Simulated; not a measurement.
# NiO2 (P-3m1): band structure with PBEsol

Aim: the band structure of NiO2 with PBEsol.

Program: an electronic-structure code. These are calculated values, not measurements. Logs are shortened: lines on timing, memory, paths and dates and some standing lists are left out, and cuts for length are marked.

## 1. The structure

The structure is trigonal, space group P-3m1 (No. 164). The conventional cell has a = 2.799 Å, b = 2.799 Å, c = 4.618 Å, α = 90.00°, β = 90.00°, γ = 120.00°. Around Ni (site symmetry -3m) lie 6 O at 1.88 Å. O (site symmetry 3m) has 3 Ni at 1.88 Å as nearest neighbours.

The cell comes from a database or a generator and needn't be the stable form of this composition.

## 2. Band structure, PBEsol, collinear spin, ferromagnetic start

The input, input.yaml:

```yaml
crystal:
  lattice:
    - [2.798781865, 0.0, 0.0]
    - [-1.3993909325, 2.4238161948, 0.0]
    - [0.0, 0.0, 4.618273]
  atoms:
    - { symbol: Ni, position: [0.0, 0.0, 0.5], spin: 1.0 }
    - { symbol: O, position: [0.3333333333, 0.6666666667, 0.293961] }
    - { symbol: O, position: [0.6666666667, 0.3333333333, 0.706039] }
hamiltonian:
  xc: pbesol
  pseudopotentials: { kind: paw }
magnetization:
  spin_polarized: true
kpoints:
  mp_grid: { grid: [11, 11, 6] }
  band_path:
    path:
      - [[0.0, 0.0, 0.0], [0.5, 0.0, 0.0], [0.3333333333, 0.3333333333, 0.0], [0.0, 0.0, 0.0], [0.0, 0.0, 0.5], [0.5, 0.0, 0.5], [0.3333333333, 0.3333333333, 0.5], [0.0, 0.0, 0.5]]
      - [[0.5, 0.0, 0.5], [0.5, 0.0, 0.0]]
      - [[0.3333333333, 0.3333333333, 0.0], [0.3333333333, 0.3333333333, 0.5]]
    npoints: 14
scf:
  occupations: { method: fermi_dirac, width: 0.05 }
  n_extra_bands: 7
output:
  forces: true
  stress: true
  eigenvalues: true
  fatbands: true
  write_density: true
  write_potential: true
  elf: true
  volumetric_format: npy
```

Potentials or basis: built-in PAW.

Started as:

```
dft run input.yaml --threads 2 --pin off --max-ram 5632MiB --backend cpu --events-out ev --progress --plain --runs-dir out
```

The program printed:

```text
Warning: RAYON_NUM_THREADS=2 ignored (pool sized by the plan → 2); use --threads N
scf.n_extra_bands = 7 over 15 filled bands (N_el = 30.0): the run solves 22 bands
Engine: dft, aarch64-unknown-linux-gnu
Pseudopotentials: kind: paw
Pseudopotential: Ni, paw, valence charge 18, recommended cutoff 420 eV (normal), Ni.paw
Pseudopotential: O, paw, valence charge 6, recommended cutoff 420 eV (normal), O.paw
Functional definition: PBEsol
  exchange = pbesol_x
  correlation = pbesol_c
Crystal: 3 atoms, lattice volume = 31.329 Å³
Basis set: ecut = 420 eV, 603 PW (Γ), exchange–correlation on 40×40×64 points (8 copies of the dense FFT grid, shifted against one another)
Bands: 22, of which v1, the nominal top of the filled ones, is band 15 counted from 1 (14 counted from 0)
Symmetry: 12 space group operations
Space group: P-3m1 (ITA 164), of the structure as read, at distance tolerance 3.2e-5 Å
Magnetic group: BNS 164.85 (UNI 1315), of the structure as read, at distance tolerance 3.2e-5 Å
k-points: 84 of 726
Non-local potential: Ni, projectors of the file, l = 0: 3, l = 1: 2, l = 2: 3, l = 3: 1
Non-local potential: O, projectors of the file, l = 0: 2, l = 1: 2, l = 2: 1
PAW form: soft (Blöchl's): semilocal exchange-correlation on the pseudo side does not see the compensation charge
PAW frozen core: Ni, regenerated for the run's functional, and the local potential with it (the file was generated under x = pbe(κ = 0.804, μ = 0.2195149727645171), c = pbe(β = 0.06672455060314922))
PAW frozen core: O, regenerated for the run's functional, and the local potential with it (the file was generated under x = pbe(κ = 0.804, μ = 0.2195149727645171), c = pbe(β = 0.06672455060314922))
PAW one-centre angular grid: Ni, 590 points (default); XC on 64 Gauss nodes
PAW one-centre angular grid: O, 110 points (default); XC on 64 Gauss nodes
Initial density: superposition of atomic densities (chi_scale 0.1, normalization cell, long waves kept (reshape's long-wave potential 0.19 eV rms))
Starting moments: Σ|m| = 1 μB on 1 of 3 sites
Initial wavefunctions: pseudopotential atomic-orbital guess
Functional: x = pbesol(κ = 0.804, μ = 0.12345679012345678), c = pbesol(β = 0.046)
SCF iter   1: F=—  HF=-6923.072191 eV  |F-HF|=—  |Δ(HF+E_count)|=         —  Δρ=1.62e-1 (↑5.32e-2 ↓1.62e-1)  dr2=8.37e0  dr2_m=1.83e0  M=0.000 μB ∫|m|=0.102 μB  β_m=0.30  ethr=3.10e-3  ⟨swp⟩=5.5  Hψ=16077  notcnv=0  defer=10
Mixer restart at iter 1: flushing history
preconditioner: auto → none  [insulator: Δε(μ)=0.779 eV  Ē_g=16.673 eV  σ=0.050 eV  W_gap=1.00  n_scr=8 (ndim 8)  ℏωp=31.1 eV  f_vac=0.147  D(μ)=0.00/eV (n_scr^D=0)  ε∞_Penn≈4.5]
SCF iter   2: F=—  HF=-6924.835872 eV  |F-HF|=—  |Δ(HF+E_count)|=    1.76e0  Δρ=1.26e-1 (↑1.26e-1 ↓4.97e-2)  dr2=3.59e0  dr2_m=9.56e-1  M=0.000 μB ∫|m|=0.069 μB  β_m=0.27  ethr=3.10e-3  ⟨swp⟩=4.0  Hψ=9762  notcnv=0  defer=230
SCF iter   3: F=—  HF=-6923.515791 eV  |F-HF|=—  |Δ(HF+E_count)|=    1.32e0  Δρ=6.42e-2 (↑4.49e-2 ↓6.42e-2)  dr2=4.36e-1  dr2_m=6.43e-1  M=0.000 μB ∫|m|=0.070 μB  β_m=0.35  ethr=3.10e-3  ⟨swp⟩=3.1  Hψ=7897  notcnv=0  defer=212
SCF iter   4: F=—  HF=-6923.756547 eV  |F-HF|=—  |Δ(HF+E_count)|=   2.41e-1  Δρ=2.28e-2 (↑1.53e-2 ↓2.28e-2)  dr2=5.13e-2  dr2_m=8.58e-2  M=0.000 μB ∫|m|=0.036 μB  β_m=0.43  ethr=1.45e-3  ⟨swp⟩=2.1  Hψ=5834  notcnv=0  defer=228
SCF iter   5: F=—  HF=-6923.820760 eV  |F-HF|=—  |Δ(HF+E_count)|=   6.42e-2  Δρ=3.26e-3 (↑2.53e-3 ↓3.26e-3)  dr2=6.21e-4  dr2_m=2.26e-3  M=0.000 μB ∫|m|=0.014 μB  β_m=0.72  ethr=1.71e-4  ⟨swp⟩=2.4  Hψ=6179  notcnv=0  defer=230
SCF iter   6: F=—  HF=-6923.825083 eV  |F-HF|=—  |Δ(HF+E_count)|=   4.32e-3  Δρ=1.39e-3 (↑8.57e-4 ↓1.39e-3)  dr2=1.07e-3  dr2_m=2.37e-5  M=-0.000 μB ∫|m|=0.003 μB  β_m=0.75  ethr=2.07e-6  ⟨swp⟩=2.2  Hψ=6628  notcnv=0  defer=228
SCF iter   7: F=—  HF=-6923.824999 eV  |F-HF|=—  |Δ(HF+E_count)|=   8.48e-5  Δρ=2.74e-4 (↑9.21e-5 ↓2.74e-4)  dr2=3.16e-5  dr2_m=2.71e-6  M=-0.000 μB ∫|m|=0.001 μB  β_m=0.77  ethr=2.07e-6  ⟨swp⟩=2.3  Hψ=4771  notcnv=0  defer=228
SCF iter   8: F=—  HF=-6923.825008 eV  |F-HF|=—  |Δ(HF+E_count)|=   9.01e-6  Δρ=9.51e-5 (↑9.04e-5 ↓9.51e-5)  dr2=4.40e-6  dr2_m=3.63e-7  M=-0.000 μB ∫|m|=0.001 μB  β_m=0.68  ethr=1.05e-7  ⟨swp⟩=2.1  Hψ=5312  notcnv=0  defer=228
SCF iter   9: F=—  HF=-6923.825006 eV  |F-HF|=—  |Δ(HF+E_count)|=   1.67e-6  Δρ=4.18e-5 (↑4.18e-5 ↓2.19e-5)  dr2=9.30e-7  dr2_m=7.56e-8  M=-0.000 μB ∫|m|=0.000 μB  β_m=0.84  ethr=1.47e-8  ⟨swp⟩=2.2  Hψ=5382  notcnv=0  defer=229
SCF iter  10: F=—  HF=-6923.825006 eV  |F-HF|=—  |Δ(HF+E_count)|=   4.16e-7  Δρ=2.32e-5 (↑2.32e-5 ↓1.35e-5)  dr2=2.91e-7  dr2_m=9.11e-9  M=-0.000 μB ∫|m|=0.000 μB  β_m=0.78  ethr=3.10e-9  ⟨swp⟩=1.8  Hψ=4396  notcnv=0  defer=229
SCF iter  11: F=—  HF=-6923.825006 eV  |F-HF|=—  |Δ(HF+E_count)|=   7.70e-9  Δρ=8.67e-6 (↑6.97e-6 ↓8.67e-6)  dr2=5.44e-8  dr2_m=2.93e-10  M=-0.000 μB ∫|m|=0.000 μB  β_m=0.62  ethr=9.69e-10  ⟨swp⟩=2.6  Hψ=5598  notcnv=0  defer=228
SCF iter  12: F=—  HF=-6923.825006 eV  |F-HF|=—  |Δ(HF+E_count)|=   8.61e-9  Δρ=1.47e-6 (↑1.00e-6 ↓1.47e-6)  dr2=1.17e-9  dr2_m=3.86e-11  M=-0.000 μB ∫|m|=0.000 μB  β_m=0.81  ethr=1.81e-10  ⟨swp⟩=12.1  Hψ=23553  notcnv=0
SCF iter  13: F=-6923.825006 eV  HF=-6923.825006 eV  |F-HF|=4.73e-11  |Δ(HF+E_count)|=  1.30e-10  Δρ=2.88e-7 (↑1.86e-7 ↓2.88e-7)  dr2=4.03e-11  dr2_m=1.63e-12  M=-0.000 μB ∫|m|=0.000 μB  ethr=3.89e-12  ⟨swp⟩=6.0  Hψ=15442  notcnv=0
SCF 1 converged in 13 iterations: F = -6923.825006 eV  dr2 = 4.03e-11
WARN: the starting moments were not kept: the SCF closed with an absolute magnetisation of 1.4e-6 μB, where they sum to 1 μB in size (1 site). That is at most 0.1 of that sum. Measured as dr2_m measures the in/out step, that magnetisation stands 1.4e-12 eV from none, at or under the dr2_threshold of 1.0e-7 eV: it is no larger than a step whose dr2_m would equal this threshold. The system may hold no moment; this SCF shows only that its start led to no more than that. To try another start: raise the starting moments (crystal.atoms[].spin, magnetization.per_species, magnetization.initial_magnetization, or on a non-collinear deck that types none of these the spinor_matrix: blocks that start its atoms; where the total moment is fixed, keep their sum and leave initial_magnetization as it is; typed ones take the place of any that the run laid by itself, positive ones on a crystal's lanthanoids without a Hubbard term where scf.initial_density.shell_occupations: [] is typed) or, if the notice of its spin-set hold's release reads "site moments contracting" or "site moments show no strong build", lengthen the hold (scf.mixing.spin_hold: { on: { confirm: 4 } }). Each may lead to a state that holds a moment. A second SCF, from the converged charge density, with the starting moments and any scf.initial_density.shell_occupations laid on it anew, would have followed, and was not run: the deck does not ask for one (magnetization.retry_lost_moments is false, the default). To let it run, set magnetization.retry_lost_moments: true and run the deck again, where that key's refused combinations let it; where memory then withholds it, that run's warning says so.
NSCF: frozen V_eff on 129 k-points
SCF converged after 13 iterations
Magnetization: -0.0000 μB (15.0000 up, 15.0000 down)
Absolute magnetization: 0.0000 μB (∫|ρ↑−ρ↓|, with the PAW one-centre terms)
Spin contamination: 0.0000 ħ² per cell (⟨S²⟩ above its minimum at these occupations)
Per-site moments (μB) at R_I (Å): [(5.427769403713509e-7, 0.7735333730568066), (-3.517066050961837e-7, 0.7735333730568067), (-3.5170660508846437e-7, 0.7735333730568066)]
Free energy (F): -6923.825006 eV
Harris-Foulkes:  -6923.825006 eV  (|F-HF|=4.73e-11)
Internal energy: -6923.825000 eV  (E = F + TS)
E sigma→0 (E₀):  -6923.825003 eV
Entropy (-TS):   -0.000006 eV (-0.002 meV/atom)
Fermi energy:    7.691193 eV
--- Per-component energies (eV) ---
  E_band       = -504.367090
  E_kinetic    = 622.389771
  E_local      = -6056.248410  (includes V_loc(G=0)·N_el)
  E_nonlocal   = 723.554278
  E_hartree    = 2536.813775
  E_xc         = -228.545812
  E_vxc        = -294.107011  (∫ρ·V_xc dr)
  E_paw        = -1887.726594  (= ΣΔE_a)
  E_vpaw       = -573.587550  (= ΣTr[D̂ρ^β])
  E_aug_tail   = 0.004702  (compensation charges beyond the density's cutoff)
  E_ewald      = -2634.334574
  E_core_change = 0.267865  (= ΣΔE_core)
  E_smearing   = -0.000006  (= −TS)
  E_closure    = 0.000000  (closes the sum)
  Σ components = -6923.825006   (vs F -6923.825006, Δ=0.00e0)
--- Forces (eV/Å), atoms counted from 1 ---
  atom   1  Ni     0.00000000     0.00000000     0.00000000
  atom   2  O      0.00000000     0.00000000     0.47497857
  atom   3  O      0.00000000     0.00000000    -0.47497857
  max |Σ_I F_I| component: 1.85e-17 eV/Å
--- Stress (GPa, compression-positive) ---
       -4.805698       0.000000       0.000000
        0.000000      -4.805698       0.000000
        0.000000       0.000000      -4.155137
  P = ⅓ Tr σ = -4.5888 GPa (-45.888 kbar)
--- Band table (eV; the first three rows and the last of 168) ---
  k-point 0 ↑: bands = ["-96.6795", "-57.2532", "-57.2532", "-56.9947", "-12.3708", "-9.9022", "1.3622", "1.7042", "1.7042", "5.1074", "5.1074", "6.1270", "6.1270", "6.4522", "6.8043", "9.3980", "9.3980", "14.7571", "18.1255", "21.9905", "26.8554", "26.8554"]
  k-point 1 ↑: bands = ["-96.6795", "-57.2532", "-57.2532", "-56.9947", "-12.3441", "-9.9505", "1.5143", "1.7062", "1.7062", "5.1067", "5.1067", "6.0592", "6.1171", "6.1171", "6.9647", "9.4078", "9.4078", "15.0903", "18.0466", "21.7848", "26.8547", "26.8547"]
  k-point 2 ↑: bands = ["-96.6795", "-57.2532", "-57.2532", "-56.9947", "-12.2879", "-10.0495", "1.7108", "1.7108", "1.8645", "5.1053", "5.1053", "5.4533", "6.0989", "6.0989", "7.0774", "9.4284", "9.4284", "15.9289", "17.6955", "21.3998", "26.8636", "26.8636"]
  k-point 83 ↓: bands = ["-96.6743", "-57.2938", "-57.2838", "-56.9864", "-10.3063", "-10.2528", "1.3304", "1.5466", "2.4092", "3.6259", "3.7652", "4.3964", "5.4664", "6.2861", "6.4681", "8.8063", "8.8217", "20.5187", "21.6262", "22.4796", "22.9357", "23.2466"]
```

Wall time 7.7 s (2 threads of Arm Neoverse V2, shared host); peak memory 0.38 GiB.

Results:

| Item | Value |
| --- | --- |
| Free energy | -6923.8250 eV |
| Pressure | -4.6 GPa |
| Largest force | 0.475 eV/Å |
| Band gap on the k mesh | 0.89 eV, indirect (least direct gap 1.15 eV) |
| Band gap along the path | 1.04 eV, indirect (least direct gap 1.30 eV) |
| Net moment | 0.00 μB per cell |
| Absolute moment | 0.00 μB per cell |

Forces on the atoms (eV/Å):
```
Ni   0.000  0.000  0.000
O    0.000  0.000  0.475
O    0.000  0.000 -0.475
```

Stress tensor (GPa, compression positive):
```
-4.81  0.00  0.00
 0.00 -4.81  0.00
 0.00  0.00 -4.16
```

Levels at the corners of the path, in eV from the valence-band top:
Spin up:
```csv
point,band 13,band 14,band 15,band 16,band 17,band 18
Γ,-1.10,-0.78,-0.42,2.17,2.17,7.53
M,-1.72,-1.66,-1.02,1.55,2.12,12.31
K,-1.80,-0.73,-0.73,1.29,1.29,13.84
Γ,-1.10,-0.78,-0.42,2.17,2.17,7.53
A,-1.14,-1.14,-0.12,2.21,2.21,9.62
L,-1.69,-1.62,-1.09,1.56,2.04,11.59
H,-1.78,-0.83,-0.83,1.58,1.58,13.50
A,-1.14,-1.14,-0.12,2.21,2.21,9.62
L,-1.69,-1.62,-1.09,1.56,2.04,11.59
M,-1.72,-1.66,-1.02,1.55,2.12,12.31
K,-1.80,-0.73,-0.73,1.29,1.29,13.84
H,-1.78,-0.83,-0.83,1.58,1.58,13.50
```
Spin down:
```tsv
point	band 12	band 13	band 14	band 15	band 16	band 17	band 18	band 19
Γ	-1.10	-1.10	-0.78	-0.42	2.17	2.17	7.53	10.90
M	-2.23	-1.72	-1.66	-1.02	1.55	2.12	12.31	13.18
K	-2.77	-1.80	-0.73	-0.73	1.29	1.29	13.84	14.72
Γ	-1.10	-1.10	-0.78	-0.42	2.17	2.17	7.53	10.90
A	-2.08	-1.14	-1.14	-0.12	2.21	2.21	9.62	9.77
L	-1.72	-1.69	-1.62	-1.09	1.56	2.04	11.59	12.72
H	-3.05	-1.78	-0.83	-0.83	1.58	1.58	13.50	14.61
A	-2.08	-1.14	-1.14	-0.12	2.21	2.21	9.62	9.77
L	-1.72	-1.69	-1.62	-1.09	1.56	2.04	11.59	12.72
M	-2.23	-1.72	-1.66	-1.02	1.55	2.12	12.31	13.18
K	-2.77	-1.80	-0.73	-0.73	1.29	1.29	13.84	14.72
H	-3.05	-1.78	-0.83	-0.83	1.58	1.58	13.50	14.61
```

Caveat: the pressure holds a Pulay correction of +0.9 GPa for the finite cutoff; the PAW data sets come from PBE, with cores solved anew for the run's functional, which leaves a small shift of forces and pressure; the starting moments weren't kept. PBEsol gaps usually lie below the measured ones, often by a third to a half.

## 3. For comparison

An earlier run on the cell as given: functional PBEsol; potentials or basis built-in PAW; cutoff 420 eV (not typed: the program's choice for these potentials); k mesh 11 × 11 × 6; occupations fermi-dirac, width 0.05 eV; collinear spin, ferromagnetic start; starting moments [1.0, 0.0, 0.0] μB.

* Pressure: -4.6 GPa
* Largest force: 0.475 eV/Å
* Band gap on the k mesh: 0.89 eV, indirect (least direct gap 1.15 eV)
* Net moment: 0.00 μB per cell
* Absolute moment: 0.00 μB per cell
